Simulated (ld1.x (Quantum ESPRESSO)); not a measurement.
# Pd: generating and testing a PAW potential

Aim: build the potential from the settings below, then test how well it stands in for the atom: other configurations, scattering, ghost states and the plane-wave cutoff that it needs.

Method: ld1.x (Quantum ESPRESSO) 7.5, PBE, scalar-relativistic.

## (1) Starting point

The settings as typed:

- element: palladium (Pd, Z = 46)
- type: PAW
- frozen core: [Ar] 3d10
- valence charge: 18
- reference configuration: 4s2 4p6 4d8 5s0 5p0 (charge +2)
- partial waves: 4s (bound): rcut 1.20, rcutus 1.40 bohr; 5s (bound, empty): rcut 1.20, rcutus 1.40 bohr; 4p (bound): rcut 1.35, rcutus 1.40 bohr; 5p (bound, empty): rcut 1.35, rcutus 1.40 bohr; 4d (bound): rcut 1.70, rcutus 1.90 bohr; 4d channel at 0.25 Ry: rcut 1.70, rcutus 1.90 bohr
- local potential: all-electron potential smoothed inside 1.05 bohr (lloc = -2)
- core correction: a·sin(br)/r model core inside 0.75 bohr
- augmentation charge: PSQ, inside the norm-conserving radii

The nodes and maxima of the atom's own shells, from an earlier all-electron run, set the scale for the radii.

All-electron outer shells of the reference configuration (PBE, scalar-relativistic, ld1.x):

| shell | level (eV) | outermost node (bohr) | outermost maximum (bohr) |
| --- | --- | --- | --- |
| 3d | -351.04 | – | 0.28 |
| 4s | -110.48 | 0.45 | 0.85 |
| 4p | -76.10 | 0.46 | 0.91 |
| 4d | -27.33 | 0.45 | 1.07 |
| 5s | -20.25 | 1.13 | 2.27 |
| 5p | -14.08 | 1.26 | 2.74 |
| 4f | -3.93 | – | 5.88 |

## (2) Generating the potential

Pd.in

```
 &input
   title='Pd', zed=46., rel=1, dft='PBE', iswitch=3,
   config='[Kr] 4d8 5s0 5p0',
   nld=3, rlderiv=2.05, eminld=-10.0, emaxld=5.0, deld=0.04
 /
 &inputp
   pseudotype=3, lpaw=.true., tm=.true., lloc=-2, rcloc=1.05,
   nlcc=.true., rcore=0.75,
   which_augfun='PSQ', rmatch_augfun_nc=.true.,
   file_pseudopw='Pd.UPF', file_wfcaegen='ae.wfc', file_wfcncgen='nc.wfc', file_beta='beta', file_chi='chi', file_wfcusgen='us.wfc'
 /
6
4S  1  0   2.00   0.00  1.20  1.40  0.0
5S  2  0   0.00   0.00  1.20  1.40  0.0
4P  2  1   6.00   0.00  1.35  1.40  0.0
5P  3  1   0.00   0.00  1.35  1.40  0.0
4D  3  2   8.00   0.00  1.70  1.90  0.0
4D  3  2   0.00   0.25  1.70  1.90  0.0
 &test
   configts(1)='4s2 4p6 4d8 5s0 5p0'
 /
```

On the command line:

```console
$ ld1.x < Pd.in > Pd.out
```

What the program wrote to Pd.out (without the banner and most projector matrices):

```text
     Program LD1 v.7.5
     --------------------------- All-electron run ----------------------------

     Pd
     scalar relativistic calculation

     atomic number is 46.00
     dft =PBE   lsd =0 sic =0 latt =0  beta=0.20 tr2=1.0E-14
     Exchange-correlation= PBE
                           (   1   4   3   4   0   0   0)
     mesh =1235 r(mesh) =  99.12271 a.u. xmin = -7.00 dx = 0.01250
     1 Ry =  13.60569312 eV, c = 137.03599908

     n l     nl                  e(Ry)          e(Ha)          e(eV)
     1 0     1S 1( 2.00)     -1778.0628      -889.0314    -24191.7768
     2 0     2S 1( 2.00)      -261.2021      -130.6011     -3553.8362
     2 1     2P 1( 6.00)      -234.3697      -117.1848     -3188.7620
     3 0     3S 1( 2.00)       -48.6252       -24.3126      -661.5799
     3 1     3P 1( 6.00)       -39.8058       -19.9029      -541.5854
     4 0     4S 1( 2.00)        -8.1202        -4.0601      -110.4808
     4 1     4P 1( 6.00)        -5.5929        -2.7964       -76.0947
     3 2     3D 1(10.00)       -25.8009       -12.9005      -351.0394
     4 2     4D 1( 8.00)        -2.0084        -1.0042       -27.3256
     5 0     5S 1( 0.00)        -1.4882        -0.7441       -20.2478
     5 1     5P 1( 0.00)        -1.0347        -0.5174       -14.0780

     final scf error:  5.7E-15 reached in  25 iterations

     Etot =  -10089.588436 Ry,   -5044.794218 Ha, -137275.843998 eV

     Ekin =   10465.710933 Ry,    5232.855467 Ha,  142393.251270 eV
     Encl =  -24301.015783 Ry,  -12150.507892 Ha, -330632.163323 eV
     Eh   =    4031.941593 Ry,    2015.970797 Ha,   54857.360009 eV
     Exc  =    -286.225179 Ry,    -143.112590 Ha,   -3894.291955 eV

     normalization and overlap integrals

     s(1S/1S) =  1.000000  <r> =   0.0319  <r2> =    0.0014  r(max) =   0.0207
     s(2S/2S) =  1.000000  <r> =   0.1383  <r2> =    0.0226  r(max) =   0.1175
     s(2P/2P) =  1.000000  <r> =   0.1206  <r2> =    0.0178  r(max) =   0.0938
     s(3S/3S) =  1.000000  <r> =   0.3793  <r2> =    0.1646  r(max) =   0.3401
     s(3P/3P) =  1.000000  <r> =   0.3787  <r2> =    0.1666  r(max) =   0.3358
     s(4S/4S) =  1.000000  <r> =   0.9424  <r2> =    1.0060  r(max) =   0.8469
     s(4P/4P) =  1.000000  <r> =   1.0332  <r2> =    1.2221  r(max) =   0.9129
     s(3D/3D) =  1.000000  <r> =   0.3576  <r2> =    0.1526  r(max) =   0.2819
     s(4D/4D) =  1.000000  <r> =   1.3730  <r2> =    2.2575  r(max) =   1.0740
     s(5S/5S) =  1.000000  <r> =   2.5978  <r2> =    7.5949  r(max) =   2.2736
     s(5P/5P) =  1.000000  <r> =   3.1417  <r2> =   11.1278  r(max) =   2.7425

     ------------------------ End of All-electron run ------------------------

     --------------------- Generating PAW atomic setup --------------------

      Generating local potential from pseudized AE potential:
      Matching radius rcloc =   1.0500
      Enforcing V''(0)=0 (lloc=-2)

      Local pseudo, rcloc= 1.047 Estimated cut-off energy=    28.45 Ry

      Computing core charge for nlcc:

       r > 0.76 : true rho core
       r < 0.76 : rho core = a sin(br)/r    a=  11.54  b=   3.68

      Integrated core pseudo-charge :   2.84
      Wfc-us  4S rcutus= 1.414  Estimated cut-off energy=    27.01 Ry
      Wfc-us  5S rcutus= 1.414  Estimated cut-off energy=    53.53 Ry
      Wfc-us  4P rcutus= 1.414  Estimated cut-off energy=    41.55 Ry
      Wfc-us  5P rcutus= 1.414  Estimated cut-off energy=    71.82 Ry
      Wfc-us  4D rcutus= 1.909  Estimated cut-off energy=    32.37 Ry
      Wfc-us  4D rcutus= 1.909  Estimated cut-off energy=    56.52 Ry

     Required augmentation: PSQ   radius:    1.900000

     Q pseudized with Bessel functions
     Expected ecutrho=     239.9052 due to l1=  1   l2=  2

     Estimated PAW energy = -509.561498 Ryd

     The PAW screened D coefficients
    16.63606     6.92273     0.00000     0.00000     0.00000     0.00000
     6.92273     2.82932     0.00000     0.00000     0.00000     0.00000
     0.00000     0.00000     3.16686     1.40144     0.00000     0.00000
     0.00000     0.00000     1.40144     0.48840     0.00000     0.00000
     0.00000     0.00000     0.00000     0.00000    -0.70876     0.40455
     0.00000     0.00000     0.00000     0.00000     0.40455     0.09055

     The PAW descreened D coefficients (US)
     1.40022    -0.24701     0.00000     0.00000     0.00000     0.00000
    -0.24701    -0.89370     0.00000     0.00000     0.00000     0.00000
     0.00000     0.00000     1.57072    -0.32147     0.00000     0.00000
     0.00000     0.00000    -0.32147    -0.42014     0.00000     0.00000
     0.00000     0.00000     0.00000     0.00000     6.42491     2.33059
     0.00000     0.00000     0.00000     0.00000     2.33059    -4.29649

     ------------------- End of pseudopotential generation -------------------

     [... the all-electron block is printed once more ...]


     Computing logarithmic derivative in   2.04445
     Computing logarithmic derivative in   2.04445
     Computing the partial wave expansion
     R is outside the sphere for l=    0 j= 0.00
     R is outside the sphere for l=    0 j= 0.00
     R is outside the sphere for l=    1 j= 0.00
     R is outside the sphere for l=    1 j= 0.00
     R is outside the sphere for l=    2 j= 0.00
     R is outside the sphere for l=    2 j= 0.00

     ---------------------- Testing the pseudopotential ----------------------

     Pd
     scalar relativistic calculation

     atomic number is 46.00   valence charge is 18.00
     dft = SLA  PW   PBX  PBC   lsd =0 sic =0 latt =0  beta=0.20 tr2=1.0E-14
     mesh =1235 r(mesh) =  99.12271 xmin = -7.00 dx = 0.01250

     n l     nl             e AE (Ry)        e PS (Ry)    De AE-PS (Ry)
     1 0     4S   1( 2.00)       -8.12019       -8.12019       -0.00000
     2 1     4P   1( 6.00)       -5.59285       -5.59286        0.00001
     3 2     4D   1( 8.00)       -2.00839       -2.00840        0.00000
     2 0     5S   1( 0.00)       -1.48819       -1.48818       -0.00001
     3 1     5P   1( 0.00)       -1.03472       -1.03471       -0.00001

     eps = 2.4E-16  iter =  4

     Etot =  -10089.588436 Ry,   -5044.794218 Ha, -137275.843998 eV
     Etotps =  -509.561521 Ry,    -254.780761 Ha,   -6932.937689 eV

     Ekin =     342.484148 Ry,     171.242074 Ha,    4659.734222 eV
     Encl =    -761.485258 Ry,    -380.742629 Ha,  -10360.534744 eV
     Ehrt =     195.664759 Ry,      97.832379 Ha,    2662.154666 eV
     Ecxc =    -286.225170 Ry,    -143.112585 Ha,   -3894.291832 eV
     (Ecc =      -5.334682 Ry,      -2.667341 Ha,     -72.582040 eV)

     ---------------------- End of pseudopotential test ----------------------
```

It took 0.8 s on 1 thread of Neoverse-V2, shared host. This counts the later configuration tests of the new file too.

Partial waves on a coarse radial grid (AE all-electron, PS pseudo):

```csv
r (bohr),5p AE,5p PS,5s AE,5s PS
0.095,-0.0994,-0.0202,-0.1477,-0.1804
0.190,0.1047,-0.0766,0.0923,-0.3435
0.285,0.1800,-0.1572,0.2237,-0.4742
0.380,0.0962,-0.2452,0.1159,-0.5620
0.475,-0.0457,-0.3232,-0.0773,-0.6018
0.570,-0.1740,-0.3770,-0.2417,-0.5942
0.665,-0.2583,-0.3979,-0.3331,-0.5447
0.760,-0.2935,-0.3843,-0.3491,-0.4618
0.855,-0.2857,-0.3406,-0.3045,-0.3560
0.950,-0.2454,-0.2748,-0.2187,-0.2370
1.045,-0.1831,-0.1960,-0.1097,-0.1130
1.140,-0.1077,-0.1117,0.0088,0.0100
1.235,-0.0260,-0.0266,0.1270,0.1281
1.330,0.0570,0.0570,0.2386,0.2388
1.425,0.1379,0.1379,0.3397,0.3397
1.520,0.2145,0.2145,0.4285,0.4285
1.615,0.2854,0.2854,0.5042,0.5042
1.710,0.3497,0.3497,0.5668,0.5668
1.805,0.4070,0.4070,0.6170,0.6170
1.900,0.4574,0.4574,0.6556,0.6556
1.995,0.5008,0.5008,0.6838,0.6838
2.090,0.5375,0.5375,0.7025,0.7025
2.185,0.5680,0.5680,0.7129,0.7129
2.280,0.5925,0.5925,0.7161,0.7161
2.375,0.6115,0.6115,0.7132,0.7132
2.470,0.6255,0.6255,0.7050,0.7050
```

## (3) Testing the new file in other configurations

Pd.test.in

```
 &input
   title='Pd', zed=46., rel=1, dft='PBE', iswitch=2,
   config='[Kr] 4d8 5s0 5p0'
 /
 &test
   file_pseudo='Pd.UPF', nconf=8,
   configts(1)='4s2 4p6 4d8 5s0 5p0',
   configts(2)='4s2 4p6 4d10 5s0 5p0',
   configts(3)='4s2 4p6 4d9 5s0 5p0',
   configts(4)='4s2 4p6 4d7 5s0 5p0',
   configts(5)='4s2 4p6 4d9 5s1 5p0',
   configts(6)='4s2 4p6 4d6 5s0 5p0',
   configts(7)='4s2 4p6 4d9.5 5s0 5p0',
   configts(8)='4s2 4p6 4d8 5s1 5p0'
 /
```

On the command line:

```console
$ ld1.x < Pd.test.in > Pd.test.out
```

Pd.test.out, the pseudopotential blocks:

```text
     ---------------------- Testing the pseudopotential ----------------------

     Pd
     scalar relativistic calculation

     atomic number is 46.00   valence charge is 18.00
     dft =SLA  PW   PBX  PBC   lsd =0 sic =0 latt =0  beta=0.20 tr2=1.0E-14
     mesh =1235 r(mesh) =  99.12271 xmin = -7.00 dx = 0.01250

     n l     nl             e AE (Ry)        e PS (Ry)    De AE-PS (Ry)
     1 0     4S   1( 2.00)       -8.12019       -8.12019       -0.00000
     2 1     4P   1( 6.00)       -5.59285       -5.59286        0.00001
     3 2     4D   1( 8.00)       -2.00839       -2.00840        0.00000
     2 0     5S   1( 0.00)       -1.48819       -1.48818       -0.00001
     3 1     5P   1( 0.00)       -1.03472       -1.03471       -0.00001

     eps = 2.4E-16  iter =  4

     Etot =  -10089.588436 Ry,   -5044.794218 Ha, -137275.843995 eV
     Etotps =  -509.561521 Ry,    -254.780761 Ha,   -6932.937689 eV

     Ekin =     342.484148 Ry,     171.242074 Ha,    4659.734222 eV
     Encl =    -761.485258 Ry,    -380.742629 Ha,  -10360.534744 eV
     Ehrt =     195.664759 Ry,      97.832379 Ha,    2662.154666 eV
     Ecxc =    -286.225170 Ry,    -143.112585 Ha,   -3894.291832 eV
     (Ecc =      -5.334682 Ry,      -2.667341 Ha,     -72.582040 eV)

     ---------------------- End of pseudopotential test ----------------------
```

7 tests gave no usable energy difference (4s2 4p6 4d10 5s0 5p0; 4s2 4p6 4d9 5s0 5p0; 4s2 4p6 4d7 5s0 5p0; 4s2 4p6 4d9 5s1 5p0; others); the test run stopped with "negative rho".

## (4) Scattering by logarithmic derivatives

Taken from the files of the generation run. The phase is arctan(r·u′/u) with u = r·R, unwrapped, with energies in Ry. A pole is an energy at which the radial function vanishes at the test radius. The pseudo phase is shifted by a multiple of π to meet the all-electron one at the reference energy. Levels narrower than the energy grid can be missing from the poles. Left out: d, where the overlap operator is not positive , so their phases aren't trusted. The last column is the largest difference on the grid between −1 and +1 Ry.

```tsv
channel	radius (bohr)	reference (Ry)	poles AE	poles PS	window around the reference with phases within 0.05 rad (Ry)	largest difference near zero (rad)
s	2.04	-1.49	-8.01, 4.11	-8.01, 3.84	the whole range	0.004
p	2.04	-1.03	-5.36	-5.36	the whole range	0.000
```

Phases (rad) along the scan:

| E (Ry) | s AE | s PS | p AE | p PS |
| --- | --- | --- | --- | --- |
| -10.00 | 1.371 | 1.370 | 1.387 | 1.387 |
| -9.52 | 1.356 | 1.355 | 1.379 | 1.379 |
| -9.04 | 1.329 | 1.329 | 1.370 | 1.370 |
| -8.56 | 1.247 | 1.246 | 1.360 | 1.360 |
| -8.08 | -1.474 | -1.474 | 1.346 | 1.346 |
| -7.60 | -1.712 | -1.712 | 1.328 | 1.328 |
| -7.12 | -1.753 | -1.753 | 1.301 | 1.301 |
| -6.64 | -1.776 | -1.776 | 1.252 | 1.252 |
| -6.16 | -1.796 | -1.796 | 1.099 | 1.099 |
| -5.68 | -1.816 | -1.817 | -1.031 | -1.031 |
| -5.20 | -1.838 | -1.838 | -1.636 | -1.636 |
| -4.72 | -1.864 | -1.864 | -1.726 | -1.726 |
| -4.24 | -1.895 | -1.895 | -1.771 | -1.771 |
| -3.76 | -1.934 | -1.935 | -1.806 | -1.806 |
| -3.28 | -1.987 | -1.987 | -1.840 | -1.840 |
| -2.80 | -2.062 | -2.062 | -1.877 | -1.877 |
| -2.32 | -2.176 | -2.176 | -1.922 | -1.922 |
| -1.84 | -2.365 | -2.365 | -1.981 | -1.981 |
| -1.36 | -2.703 | -2.703 | -2.062 | -2.062 |
| -0.88 | -3.253 | -3.254 | -2.186 | -2.186 |
| -0.40 | -3.804 | -3.807 | -2.392 | -2.392 |
| 0.08 | -4.144 | -4.147 | -2.756 | -2.756 |
| 0.56 | -4.334 | -4.338 | -3.317 | -3.317 |
| 1.04 | -4.449 | -4.453 | -3.837 | -3.837 |
| 1.52 | -4.525 | -4.530 | -4.152 | -4.151 |
| 2.00 | -4.579 | -4.585 | -4.330 | -4.330 |
| 2.48 | -4.620 | -4.627 | -4.440 | -4.440 |
| 2.96 | -4.653 | -4.661 | -4.513 | -4.513 |
| 3.44 | -4.680 | -4.691 | -4.566 | -4.566 |
| 3.92 | -4.704 | -4.717 | -4.607 | -4.606 |
| 4.40 | -4.725 | -4.742 | -4.639 | -4.638 |
| 4.88 | -4.745 | -4.766 | -4.665 | -4.665 |

## (5) Cutoff and ghost test in a Bessel basis

This step uses the generator's waves and projectors in a separate script. Basis: spherical Bessel functions vanishing at 20 bohr, q² up to the cutoff; potential fixed at the reference.

No cutoffs are read. The overlap operator is not positive in d (lowest eigenvalue -3.136), so the test is not defined there. The ghost test is not conclusive.

## (6) What came out

```
                                                quantity                        value
                                                 cutoffs               not determined
                                            bound ghosts               not determined
                                     configuration tests  no usable energy difference
largest phase difference near zero energy, channels read                    0.004 rad
         lowest eigenvalue of the overlap (Bessel basis)                   -3.136 (d)
               density cutoff estimated by the generator                       240 Ry
```

The overlap operator is not positive definite in d, so a plane-wave run would break down once the basis is large enough. The test run broke off, so later configurations gave nothing; no test gave an energy difference. No cutoffs are read. Ghosts could not be judged. Near zero energy the phases of the channels with partial waves that could be evaluated agree within 0.004 rad. These are tests on the free atom; a crystal test is still owed.
